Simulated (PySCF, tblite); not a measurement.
# C6H11BOSi: geometry, infrared bands and NMR shifts

Aim: predict the infrared bands and NMR shifts of C6H11BOSi (`B[Si@]1(CC=C)COC1=C`).

The runs use tblite 0.8.0 and PySCF 2.14.0, with density-fitted response routines of our own; the level of theory stands in each step. All values are computed, except where a source is named. Atoms count from 0, in the outputs and in this text.

## Step 1: Starting geometry

20 atoms, charge 0, multiplicity 1; geometry from: force field or distance geometry start.

Bonds of the start (Å): B0–Si1 1.91, Si1–C2 1.84, C2–C3 1.49, C3–C4 1.33, Si1–C5 1.85, C5–O6 1.42, O6–C7 1.40, C7–C8 1.32, C7–Si1 1.85, B0–H9 1.20, B0–H10 1.20, C2–H11 1.11, C2–H12 1.11, C3–H13 1.11, C4–H14 1.09, C4–H15 1.09, C5–H16 1.09, C5–H17 1.11, C8–H18 1.09, C8–H19 1.10.

## Step 2: Geometry optimisation with GFN2-xTB

What the job is given:

```
{"job": {"kind": "relax", "xc": "GFN2-xTB", "basis": "xTB"}, "charge": 0, "multiplicity": 1}
B     -0.180300    -2.144600     1.146300
Si     0.333400    -0.798300    -0.107800
C     -1.051700     0.050600    -0.980100
C     -2.029700     0.464900     0.062800
C     -2.284500     1.762700     0.189100
C      1.800600    -1.161000    -1.182600
O      2.588100    -0.708600    -0.089800
C      1.738500     0.303600     0.367800
C      1.931100     1.500000     0.885600
H     -0.485900    -1.947800     2.293000
H     -0.655700    -3.158500     0.702600
H     -1.499200    -0.691800    -1.667400
H     -0.682000     0.924700    -1.548800
H     -2.513000    -0.273700     0.730400
H     -2.980800     2.170500     0.925100
H     -1.782500     2.466300    -0.481100
H      1.881000    -2.233100    -1.389800
H      1.883500    -0.487900    -2.055500
H      1.040500     2.066900     1.144800
H      2.943300     1.905700     1.052400
```

Started as:

```sh
OMP_NUM_THREADS=1 python probes_run.py task.json out
```

This one command runs all jobs of the session in turn.

**Question.** This job is followed by: GFN2-xTB harmonic vibrations, gas phase; GIAO PBE0/pcSseg-1 NMR shielding, non-relativistic, gas phase. What will the session give for the following? strongest single infrared mode (GFN2-xTB); zero-point energy (GFN2-xTB); 13C shifts against TMS (PBE0/pcSseg-1); 1H shifts against TMS (PBE0/pcSseg-1, means over atoms taken as alike); 11B shifts against BF3·OEt2 (PBE0/pcSseg-1); 29Si shifts against TMS (PBE0/pcSseg-1); 17O shifts against H2O (PBE0/pcSseg-1).

**Answer**, as computed:

```
                                                              quantity                                                            value
                             strongest single infrared mode (GFN2-xTB)                                             1134 cm⁻¹, 95 km/mol
                                          zero-point energy (GFN2-xTB)                                                    95.0 kcal/mol
                                13C shifts against TMS (PBE0/pcSseg-1)                       179.5, 142.8, 120.7, 101.6, 70.2, 32.4 ppm
1H shifts against TMS (PBE0/pcSseg-1, means over atoms taken as alike)  10.54, 5.89, 5.68, 5.29, 4.97, 4.57, 4.52, 4.37, 2.69, 2.32 ppm
                           11B shifts against BF3·OEt2 (PBE0/pcSseg-1)                                                        112.4 ppm
                               29Si shifts against TMS (PBE0/pcSseg-1)                                                         -1.5 ppm
                                17O shifts against H2O (PBE0/pcSseg-1)                                                        174.7 ppm
```

**Reading.** The optimisation took 130 steps and gained 0.997 eV; among the close pairs (by a distance rule), Si1–C5 changed most, from 1.855 to 1.950 Å. All 54 modes are real, so the xTB geometry is a minimum. The strongest single mode, at 1134 cm⁻¹, has its largest shares on C7, O6 and H19 (the list is cut at 3 atoms). GFN2-xTB is a fitted tight-binding method: band positions and strengths are rough. Its intensities can rank the bands wrongly. At PBE0/pcSseg-1: The widest tensor belongs to B0: span 283 ppm, with a paramagnetic part of -211 ppm.

Wall-clock times with 20 atoms in the input: PBE0/pcSseg-1 NMR shielding in PySCF, 54 s, on one thread of Arm Neoverse V1. The hosts were shared with other jobs.
